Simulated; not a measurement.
# K3AsOs: a trial structure relaxed, part 3 of 4

Aim: relax K3AsOs from this start, rhombohedral perovskite type (R-3c, No. 167), and see where it ends.

DFT PBE, scalar-relativistic, plane waves, PAW. Earlier steps stand in the parts before.

## (4) Relaxing cell and atoms

Input file input.yaml:

```yaml
crystal:
  lattice:
    - [5.0274366789, 2.9025919199, 3.2025596953]
    - [-5.0274366789, 2.9025919199, 3.2025596953]
    - [0.0, -5.8051838398, 3.2025596953]
  atoms:
    - { symbol: K, position: [0.0870653423, 0.4129346577, 0.75] }
    - { symbol: K, position: [0.4129346577, 0.75, 0.0870653423] }
    - { symbol: K, position: [0.9129346577, 0.5870653423, 0.25] }
    - { symbol: K, position: [0.25, 0.9129346577, 0.5870653423] }
    - { symbol: K, position: [0.5870653423, 0.25, 0.9129346577] }
    - { symbol: K, position: [0.75, 0.0870653423, 0.4129346577] }
    - { symbol: As, position: [0.75, 0.75, 0.75] }
    - { symbol: As, position: [0.25, 0.25, 0.25] }
    - { symbol: Os, position: [0.5, 0.5, 0.5] }
    - { symbol: Os, position: [0.0, 0.0, 0.0] }
basis:
  ecutwfc: 420
kpoints:
  mp_grid: { grid: [6, 6, 6] }
hamiltonian:
  xc: pbe
scf:
  occupations: { method: gaussian, width: 0.02 }
output:
  forces: true
  stress: true
  eigenvalues: true
relax:
  adjacent_minimum: "off"
  f_tol: 0.01
  max_steps: 80
  cell: { stress_tol: 0.05 }
```

Launch:

```sh
> dft run input.yaml --threads 1 --pin off --max-ram 2560MiB --backend cpu --events-out ev --progress --plain --runs-dir out
```

The log of the run:

```text
Warning: RAYON_NUM_THREADS=1 ignored (pool sized by the plan → 1); use --threads N
Engine: dft, aarch64-unknown-linux-gnu
Pseudopotentials: kind: paw
Pseudopotential: K, paw, valence charge 9, recommended cutoff 420 eV (normal), K.paw
Pseudopotential: As, paw, valence charge 15, recommended cutoff 420 eV (normal), As.paw
Pseudopotential: Os, paw, valence charge 16, recommended cutoff 420 eV (normal), Os.paw
Functional definition: PBE
  parameter kappa = 0.804
  parameter beta = 0.06672455060314922
  exchange = pbe_x(kappa = kappa, mu = beta*pi^2/3)
  correlation = pbe_c(beta = beta)
Crystal: 10 atoms, lattice volume = 280.402 Å³
Basis set: ecut = 420 eV, 5453 PW (Γ), exchange–correlation on 90×90×90 points (8 copies of the dense FFT grid, shifted against one another)
Bands: 70, of which v1, the nominal top of the filled ones, is band 58 counted from 1 (57 counted from 0)
Symmetry: 12 space group operations
Space group: R-3c (ITA 167), of the structure as read, at distance tolerance 6.5e-5 Å
k-points: 32 of 216
Non-local potential: K, projectors of the file, l = 0: 3, l = 1: 2, l = 2: 2
Non-local potential: As, projectors of the file, l = 0: 2, l = 1: 2, l = 2: 3, l = 3: 1
Non-local potential: Os, projectors of the file, l = 0: 3, l = 1: 2, l = 2: 2, l = 3: 1
PAW form: soft (Blöchl's): semilocal exchange-correlation on the pseudo side does not see the compensation charge
PAW one-centre angular grid: K, 110 points (default); XC on 64 Gauss nodes
PAW one-centre angular grid: As, 590 points (default); XC on 64 Gauss nodes
PAW one-centre angular grid: Os, 590 points (default); XC on 64 Gauss nodes
Initial density: superposition of atomic densities (neutral atoms: chi_scale 0, normalization atom), corrected by the library's trained network
Initial wavefunctions: pseudopotential atomic-orbital guess
Functional: x = pbe(κ = 0.804, μ = 0.2195149727645171), c = pbe(β = 0.06672455060314922)
SCF iter   1: F=—  HF=-41705.122922 eV  |F-HF|=—  |Δ(HF+E_count)|=         —  Δρ=8.87e-3  dr2=2.60e-1  ethr=1.77e-3  ⟨swp⟩=6.9  Hψ=8572  notcnv=0  defer=16
preconditioner: auto → Resta (q_TF=auto, 2.355 Å⁻¹)  ε∞=3.4  [insulator: Δε(μ)=0.077 eV  Ē_g=11.704 eV  σ=0.020 eV  W_gap=0.83  n_scr=74 (ndim 8)  ℏωp=18.3 eV  f_vac=0.000  D(μ)=1.96/eV (n_scr^D=6)  ε∞_Penn≈3.4]
SCF iter   2: F=—  HF=-41705.068193 eV  |F-HF|=—  |Δ(HF+E_count)|=   5.47e-2  Δρ=3.51e-3  dr2=4.00e-2  ethr=2.24e-4  ⟨swp⟩=2.0  Hψ=2975  notcnv=0  defer=149
SCF iter   3: F=—  HF=-41705.057190 eV  |F-HF|=—  |Δ(HF+E_count)|=   1.10e-2  Δρ=4.60e-4  dr2=6.64e-4  ethr=3.45e-5  ⟨swp⟩=2.3  Hψ=4198  notcnv=0  defer=170
SCF iter   4: F=—  HF=-41705.057259 eV  |F-HF|=—  |Δ(HF+E_count)|=   6.94e-5  Δρ=1.30e-4  dr2=5.78e-5  ethr=5.72e-7  ⟨swp⟩=2.0  Hψ=2574  notcnv=0  defer=170
SCF iter   5: F=—  HF=-41705.057162 eV  |F-HF|=—  |Δ(HF+E_count)|=   9.76e-5  Δρ=3.06e-5  dr2=5.04e-6  ethr=4.99e-8  ⟨swp⟩=2.0  Hψ=3664  notcnv=0  defer=170
SCF iter   6: F=—  HF=-41705.057160 eV  |F-HF|=—  |Δ(HF+E_count)|=   1.68e-6  Δρ=1.47e-5  dr2=7.79e-7  ethr=4.35e-9  ⟨swp⟩=2.0  Hψ=3677  notcnv=0  defer=170
SCF iter   7: F=-41705.057160 eV  HF=-41705.057160 eV  |F-HF|=1.99e-8  |Δ(HF+E_count)|=   2.57e-7  Δρ=3.63e-6  dr2=5.45e-8  ethr=8.62e-11  ⟨swp⟩=9.5  Hψ=10627  notcnv=0
SCF 1 converged in 7 iterations: F = -41705.057160 eV  dr2 = 5.45e-8
relax step   1: F+E_penalty+E_count = -41705.05716014 eV  Δ(F+E_penalty+E_count) = +0.000e0 eV  max|allowed force component| = 2.324e-3 eV/Å  Δτ_max = 0.0000 Å  P = +0.201 GPa  Ω = 280.402 Å³  (7 SCF iters, dr2 threshold 1.00e-7 eV, accepted)
Crystal: 10 atoms, lattice volume = 282.074 Å³
Basis set: ecut = 420 eV, 5525 PW (Γ), exchange–correlation on 90×90×90 points (8 copies of the dense FFT grid, shifted against one another)
Initial density: handed on by an earlier stage of this run
Initial wavefunctions: those handed on with the density
iter 1 solved again at ethr=2.75e-7 eV; its pass at ethr=3.10e-3 eV (dr2=3.19e-4 eV) is discarded
SCF iter   1: F=—  HF=-41705.059336 eV  |F-HF|=—  |Δ(HF+E_count)|=         —  Δρ=3.60e-4  dr2=6.85e-4  ethr=2.75e-7  ⟨swp⟩=3.7  Hψ=10210  notcnv=0
eigensolver tolerance schedule calibrated: the retry pair's looser diagonalisation under-reported the residual by θ = 0.53 (0.13/decade); ethr = c·dr2/N_el runs at the constant in force after the calibration composes with the one it found (an armed cap, an earlier calibration), c = 5.7e-2
preconditioner: auto → Resta (q_TF=auto, 2.353 Å⁻¹)  ε∞=3.4  [insulator: Δε(μ)=0.088 eV  Ē_g=11.704 eV  σ=0.020 eV  W_gap=0.84  n_scr=74 (ndim 8)  ℏωp=18.2 eV  f_vac=0.002  D(μ)=2.01/eV (n_scr^D=6)  ε∞_Penn≈3.4]
SCF iter   2: F=—  HF=-41705.059231 eV  |F-HF|=—  |Δ(HF+E_count)|=   1.05e-4  Δρ=1.36e-4  dr2=6.87e-5  ethr=2.75e-7  ⟨swp⟩=2.0  Hψ=2659  notcnv=0
SCF iter   3: F=—  HF=-41705.059096 eV  |F-HF|=—  |Δ(HF+E_count)|=   1.36e-4  Δρ=3.66e-5  dr2=3.13e-6  ethr=3.40e-8  ⟨swp⟩=2.0  Hψ=2697  notcnv=0
SCF iter   4: F=—  HF=-41705.059096 eV  |F-HF|=—  |Δ(HF+E_count)|=   8.18e-7  Δρ=8.43e-6  dr2=3.55e-7  ethr=1.55e-9  ⟨swp⟩=2.0  Hψ=3842  notcnv=0
iter 5 did not close the SCF: its close was put off for the readings that it lacked (scf_convergence_deferred on its scf_iter line)
SCF iter   5: F=-41705.059096 eV  HF=-41705.059096 eV  |F-HF|=5.47e-9  |Δ(HF+E_count)|=   1.26e-7  Δρ=3.83e-6  dr2=8.70e-8  ethr=1.76e-10  ⟨swp⟩=2.0  Hψ=3836  notcnv=0
SCF iter   6: F=-41705.059096 eV  HF=-41705.059096 eV  |F-HF|=3.57e-10  |Δ(HF+E_count)|=   3.62e-8  Δρ=9.94e-7  dr2=3.49e-9  ethr=4.31e-11  ⟨swp⟩=3.0  Hψ=7560  notcnv=0
SCF 2 converged in 6 iterations: F = -41705.059096 eV  dr2 = 3.49e-9
relax step   2: F+E_penalty+E_count = -41705.05909630 eV  Δ(F+E_penalty+E_count) = -1.936e-3 eV  max|allowed force component| = 1.183e-3 eV/Å  Δτ_max = 0.0020 Å  P = +0.065 GPa  Ω = 282.074 Å³  energy of the carried Pulay correction = -1.086e-4 eV  (6 SCF iters, dr2 threshold 2.18e-7 eV, accepted)
Crystal: 10 atoms, lattice volume = 282.787 Å³
Basis set: ecut = 420 eV, 5537 PW (Γ), exchange–correlation on 90×90×90 points (8 copies of the dense FFT grid, shifted against one another)
iter 1 solved again at ethr=4.47e-8 eV; its pass at ethr=3.10e-3 eV (dr2=5.19e-5 eV) is discarded
SCF iter   1: F=—  HF=-41705.059377 eV  |F-HF|=—  |Δ(HF+E_count)|=         —  Δρ=1.46e-4  dr2=1.12e-4  ethr=4.47e-8  ⟨swp⟩=3.4  Hψ=9425  notcnv=0
eigensolver tolerance schedule calibrated: the retry pair's looser diagonalisation under-reported the residual by θ = 0.54 (0.11/decade); ethr = c·dr2/N_el runs at the constant in force after the calibration composes with the one it found (an armed cap, an earlier calibration), c = 8.1e-2
preconditioner: auto → Resta (q_TF=auto, 2.352 Å⁻¹)  ε∞=3.4  [insulator: Δε(μ)=0.085 eV  Ē_g=11.701 eV  σ=0.020 eV  W_gap=0.84  n_scr=74 (ndim 8)  ℏωp=18.2 eV  f_vac=0.002  D(μ)=2.01/eV (n_scr^D=6)  ε∞_Penn≈3.4]
SCF iter   2: F=—  HF=-41705.059362 eV  |F-HF|=—  |Δ(HF+E_count)|=   1.52e-5  Δρ=5.40e-5  dr2=1.09e-5  ethr=4.47e-8  ⟨swp⟩=2.0  Hψ=2653  notcnv=0
SCF iter   3: F=—  HF=-41705.059233 eV  |F-HF|=—  |Δ(HF+E_count)|=   1.29e-4  Δρ=1.49e-5  dr2=5.06e-7  ethr=7.65e-9  ⟨swp⟩=2.0  Hψ=2668  notcnv=0
SCF iter   4: F=—  HF=-41705.059233 eV  |F-HF|=—  |Δ(HF+E_count)|=   1.68e-7  Δρ=3.46e-6  dr2=5.89e-8  ethr=3.55e-10  ⟨swp⟩=2.0  Hψ=3816  notcnv=0
iter 5 did not close the SCF: its close was put off for the readings that it lacked (scf_convergence_deferred on its scf_iter line)
SCF iter   5: F=-41705.059233 eV  HF=-41705.059233 eV  |F-HF|=1.01e-9  |Δ(HF+E_count)|=   1.83e-8  Δρ=1.56e-6  dr2=1.46e-8  ethr=4.14e-11  ⟨swp⟩=2.0  Hψ=3801  notcnv=0
SCF iter   6: F=-41705.059233 eV  HF=-41705.059233 eV  |F-HF|=6.55e-11  |Δ(HF+E_count)|=   6.18e-9  Δρ=4.66e-7  dr2=7.69e-10  ethr=1.03e-11  ⟨swp⟩=3.0  Hψ=7785  notcnv=0
SCF 3 converged in 6 iterations: F = -41705.059233 eV  dr2 = 7.69e-10
relax step   3: F+E_penalty+E_count = -41705.05923342 eV  Δ(F+E_penalty+E_count) = -1.371e-4 eV  max|allowed force component| = 5.868e-4 eV/Å  Δτ_max = 0.0012 Å  P = -0.001 GPa  Ω = 282.787 Å³  energy of the carried Pulay correction = -1.565e-4 eV  (6 SCF iters, dr2 threshold 1.71e-8 eV, accepted)
Initial wavefunctions: pseudopotential atomic-orbital guess (no wavefunctions were taken with the density)
iter 1 solved again at ethr=5.49e-7 eV; its pass at ethr=3.10e-3 eV (dr2=6.37e-4 eV) is discarded
SCF iter   1: F=—  HF=-41705.059298 eV  |F-HF|=—  |Δ(HF+E_count)|=         —  Δρ=5.82e-5  dr2=2.18e-7  ethr=5.49e-7  ⟨swp⟩=3.5  Hψ=14144  notcnv=0
eigensolver tolerance schedule: the retry pair's looser diagonalisation over-reported the residual by 2916.00 of it (diagonalisation noise at 1.07 of the residual, at the tolerance the schedule requests for it); recorded, not acted on — ethr = c·dr2/N_el stays at c = 1.0e-1
preconditioner: auto → Resta (q_TF=auto, 2.352 Å⁻¹)  ε∞=3.4  [insulator: Δε(μ)=0.084 eV  Ē_g=11.701 eV  σ=0.020 eV  W_gap=0.84  n_scr=74 (ndim 8)  ℏωp=18.2 eV  f_vac=0.002  D(μ)=2.01/eV (n_scr^D=6)  ε∞_Penn≈3.4]
SCF iter   2: F=—  HF=-41705.059332 eV  |F-HF|=—  |Δ(HF+E_count)|=   3.33e-5  Δρ=2.94e-5  dr2=5.65e-8  ethr=1.88e-10  ⟨swp⟩=2.0  Hψ=4048  notcnv=0
SCF iter   3: F=—  HF=-41705.059383 eV  |F-HF|=—  |Δ(HF+E_count)|=   5.19e-5  Δρ=2.04e-6  dr2=1.66e-9  ethr=4.87e-11  ⟨swp⟩=2.0  Hψ=3330  notcnv=0
SCF iter   4: F=—  HF=-41705.059384 eV  |F-HF|=—  |Δ(HF+E_count)|=   2.33e-7  Δρ=2.46e-7  dr2=2.20e-10  ethr=1.43e-12  ⟨swp⟩=2.0  Hψ=3841  notcnv=0
iter 5 did not close the SCF: its close was put off for the readings that it lacked (scf_convergence_deferred on its scf_iter line)
SCF iter   5: F=-41705.059384 eV  HF=-41705.059384 eV  |F-HF|=0.00e0  |Δ(HF+E_count)|=  3.13e-10  Δρ=7.83e-8  dr2=2.25e-11  ethr=1.00e-12  ⟨swp⟩=1.0  Hψ=2240  notcnv=0
SCF iter   6: F=-41705.059384 eV  HF=-41705.059384 eV  |F-HF|=7.28e-12  |Δ(HF+E_count)|=  7.28e-12  Δρ=3.33e-8  dr2=3.85e-12  ethr=1.00e-12  ⟨swp⟩=2.5  Hψ=6362  notcnv=0
SCF 4 converged in 6 iterations: F = -41705.059384 eV  dr2 = 3.85e-12
relax step   4: F+E_penalty+E_count = -41705.05938370 eV  Δ(F+E_penalty+E_count) = -1.503e-4 eV  max|allowed force component| = 5.832e-4 eV/Å  Δτ_max = 0.0000 Å  P = -0.001 GPa  Ω = 282.787 Å³  stress off target by 5.52e-3 GPa  SCF on the basis re-selected at this cell (its energy is not comparable with the rows above)  (6 SCF iters)
basis re-selected at this cell: Δ(F+E_penalty+E_count) = -1.503e-4 eV, ΔP = -0.000 GPa vs the last step (what re-selecting the basis moved, of the pressure what is left beyond the Pulay correction that the steps carried, after the strain that the cell walked since its last selection, with what the two solves' SCF thresholds leave and, on support functions, any second-order correction that the steps lacked; it is no measure of the basis error at this ecutwfc). This SCF's stress stands 5.52e-3 GPa from its target on what of the cell is left free (relax.cell.stress_tol is 5.00e-2 GPa) and its largest allowed force component is 5.83e-4 eV/Å (relax.f_tol is 1.00e-2 eV/Å): within both
SCF converged after 6 iterations
Free energy (F): -41705.059384 eV
Harris-Foulkes:  -41705.059384 eV  (|F-HF|=7.28e-12)
Internal energy: -41705.058982 eV  (E = F + TS)
E sigma→0 (E₀):  -41705.059183 eV
Entropy (-TS):   -0.000402 eV (-0.040 meV/atom)
Fermi energy:    7.978161 eV
--- Per-component energies (eV) ---
  E_band       = -1664.302002
  E_kinetic    = 2861.384423
  E_local      = -11528.122900  (includes V_loc(G=0)·N_el)
  E_nonlocal   = -1265.547216
  E_hartree    = 5056.590103
  E_xc         = -1500.643550
  E_vxc        = -1712.890057  (∫ρ·V_xc dr)
  E_paw        = -26387.376218  (= ΣΔE_a)
  E_vpaw       = -132.306364  (= ΣTr[D̂ρ^β])
  E_aug_tail   = -0.000153  (compensation charges beyond the density's cutoff)
  E_ewald      = -8941.343470
  E_smearing   = -0.000402  (= −TS)
  E_closure    = -0.000000  (closes the sum)
  Σ components = -41705.059384   (vs F -41705.059384, Δ=0.00e0)
--- Forces (eV/Å), atoms counted from 1 ---
  atom   1  K      0.00058323     0.00000000     0.00000000
  atom   2  K     -0.00029161    -0.00050509     0.00000000
  atom   3  K     -0.00058323     0.00000000    -0.00000000
  atom   4  K      0.00029161    -0.00050509    -0.00000000
  atom   5  K      0.00029161     0.00050509    -0.00000000
  atom   6  K     -0.00029161     0.00050509     0.00000000
  atom   7  As     0.00000000    -0.00000000     0.00000000
  atom   8  As    -0.00000000     0.00000000    -0.00000000
  atom   9  Os    -0.00000000    -0.00000000     0.00000000
  atom  10  Os    -0.00000000     0.00000000    -0.00000000
  max |Σ_I F_I| component: 8.82e-18 eV/Å
--- Stress (GPa, compression-positive) ---
        0.000821      -0.000000      -0.000000
        0.000000       0.000821      -0.000000
       -0.000000      -0.000000      -0.005516
  P = ⅓ Tr σ = -0.0013 GPa (-0.013 kbar)
--- Band table (eV; the first three rows and the last of 32) ---
  k-point 0: bands = ["-76.6633", "-76.6632", "-36.6939", "-36.6839", "-35.8597", "-35.8597", "-35.8594", "-35.8594", "-27.4100", "-27.4100", "-27.4100", "-27.4100", "-27.3250", "-27.3137", "-27.3137", "-27.3125", "-27.3125", "-27.3047", "-23.6908", "-23.6144", "-23.5595", "-23.5595", "-23.5559", "-23.5559", "-7.5678", "-7.5678", "-7.5469", "-7.5469", "-7.2810", "-7.2810", "-7.1726", "-7.1159", "-7.0049", "-7.0049", "-6.9698", "-6.9698", "-6.9644", "-6.9644", "-6.9209", "-6.9002", "-6.8263", "-6.7322", "-3.1687", "-2.2170", "2.6329", "4.7511", "4.7511", "5.6128", "5.9274", "5.9274", "6.3434", "6.7050", "6.8839", "6.8839", "7.5975", "7.5975", "7.6723", "7.6723", "8.8688", "8.8688", "9.4580", "9.4580", "9.7014", "10.0854", "10.5696", "11.2330", "11.3058", "11.3058", "11.5621", "11.6740"]
  k-point 1: bands = ["-76.6633", "-76.6633", "-36.6933", "-36.6846", "-35.8597", "-35.8597", "-35.8594", "-35.8594", "-27.4100", "-27.4100", "-27.4100", "-27.4100", "-27.3237", "-27.3137", "-27.3137", "-27.3126", "-27.3126", "-27.3060", "-23.6849", "-23.6127", "-23.5840", "-23.5733", "-23.5428", "-23.5381", "-7.6798", "-7.6746", "-7.4142", "-7.4011", "-7.2789", "-7.2704", "-7.2030", "-7.0775", "-7.0392", "-7.0019", "-6.9710", "-6.9681", "-6.9572", "-6.9518", "-6.9321", "-6.9012", "-6.8551", "-6.7655", "-3.1131", "-2.2952", "2.8209", "4.7775", "4.8047", "5.4828", "5.7664", "5.8977", "5.9629", "6.6647", "7.0995", "7.1081", "7.5614", "7.5979", "7.6385", "7.6711", "8.5975", "8.8167", "9.5266", "9.6990", "9.9650", "10.3797", "10.6357", "11.0689", "11.0817", "11.2714", "11.5436", "11.6112"]
  k-point 2: bands = ["-76.6633", "-76.6633", "-36.6914", "-36.6864", "-35.8596", "-35.8596", "-35.8595", "-35.8595", "-27.4100", "-27.4100", "-27.4100", "-27.4100", "-27.3199", "-27.3134", "-27.3134", "-27.3128", "-27.3128", "-27.3097", "-23.6683", "-23.6139", "-23.6076", "-23.5875", "-23.5313", "-23.5273", "-7.7559", "-7.7515", "-7.2728", "-7.2713", "-7.2455", "-7.2436", "-7.2202", "-7.0834", "-7.0256", "-6.9925", "-6.9922", "-6.9606", "-6.9583", "-6.9448", "-6.9401", "-6.9323", "-6.9126", "-6.8496", "-2.9581", "-2.4928", "3.3430", "4.8605", "4.9264", "5.0409", "5.2438", "5.4749", "6.0998", "6.5355", "7.4588", "7.5244", "7.5573", "7.5787", "7.6067", "7.6747", "8.2092", "8.5679", "9.7272", "10.0007", "10.2437", "10.6412", "10.7915", "10.8180", "11.2412", "11.2865", "11.3806", "11.4819"]
  k-point 31: bands = ["-76.6633", "-76.6633", "-36.6889", "-36.6889", "-35.8595", "-35.8595", "-35.8595", "-35.8595", "-27.4100", "-27.4100", "-27.4100", "-27.4100", "-27.3148", "-27.3148", "-27.3131", "-27.3131", "-27.3131", "-27.3131", "-23.6212", "-23.6212", "-23.6212", "-23.6212", "-23.5256", "-23.5256", "-7.7621", "-7.7621", "-7.3039", "-7.3039", "-7.1482", "-7.1482", "-7.1482", "-7.1482", "-7.0090", "-7.0090", "-7.0090", "-7.0090", "-6.9559", "-6.9559", "-6.9559", "-6.9559", "-6.8951", "-6.8951", "-2.7057", "-2.7057", "4.0733", "4.0733", "5.0871", "5.0871", "5.0871", "5.0871", "6.6057", "6.6057", "7.3866", "7.3866", "7.3866", "7.3866", "7.9452", "7.9452", "7.9452", "7.9452", "10.1116", "10.1116", "10.1116", "10.1116", "11.2162", "11.2162", "11.2162", "11.2162", "11.4189", "11.4189"]
--- Relaxed structure (3 steps of the walk, 3 accepted, 1 SCFs on fresh bases) ---
  F+E_penalty+E_count = -41705.05938370 eV   max|allowed force component| = 5.832e-4 eV/Å   (the final SCF, on the basis selected at the relaxed cell)
  cell:  # Å, volume = 282.7873 Å³
    - [5.04893086914324, 2.915001596419661, 3.2023622877736373]
    - [-5.04893086914324, 2.915001596419661, 3.2023622877736373]
    - [9.988117375602965e-19, -5.830003192839322, 3.2023622877736373]
  atoms:
    - { symbol: K, position: [0.08737888889060474, 0.41262111110939537, 0.7500000000000001] }
    - { symbol: K, position: [0.41262111110939526, 0.75, 0.08737888889060474] }
    - { symbol: K, position: [0.9126211111093954, 0.5873788888906046, 0.25000000000000006] }
    - { symbol: K, position: [0.25, 0.9126211111093954, 0.5873788888906047] }
    - { symbol: K, position: [0.5873788888906047, 0.25, 0.9126211111093954] }
    - { symbol: K, position: [0.75, 0.0873788888906048, 0.4126211111093953] }
    - { symbol: As, position: [0.75, 0.75, 0.75] }
    - { symbol: As, position: [0.25, 0.25, 0.25] }
    - { symbol: Os, position: [0.5, 0.5, 0.5] }
    - { symbol: Os, position: [-3.7352897079775165e-21, -3.7352897079775196e-21, 7.470579415955048e-21] }
```

It took 3.1 min on 1 thread of Arm Neoverse V1, shared host; peak memory 0.78 GiB.

Relaxation path:

| step | E - E(step 1) (eV/cell) | largest force component (eV/Å) | pressure (GPa) | volume (Å³) |
| --- | --- | --- | --- | --- |
| 1 | 0.0000 | 0.0023 | 0.20 | 280.40 |
| 2 | -0.0019 | 0.0012 | 0.06 | 282.07 |
| 3 | -0.0021 | 0.0006 | 0.00 | 282.79 |
| 4 | -0.0022 | 0.0006 | 0.00 | 282.79 |

Step 1 is the start. Step 4 repeats the geometry before it on a plane-wave basis chosen anew for that cell, so its energy need not be comparable with the rows above.

Lengths and angles in the start's conventional setting:

|  | before | after | change |
| --- | --- | --- | --- |
| a (Å) | 10.055 | 10.098 | +0.4 % |
| b (Å) | 10.055 | 10.098 | +0.4 % |
| c (Å) | 9.608 | 9.607 | 0.0 % |
| volume (Å³/atom) | 28.04 | 28.28 | +0.9 % |
| shortest distance (Å) | 2.402 | 2.402 | 0.0 % |
| space group (0.01 Å) | R-3c | R-3c | same |

Forces and stress were held to the start's 12 operations: a distortion of lower symmetry was not tested.

(Part 3 of 4 ends here.)
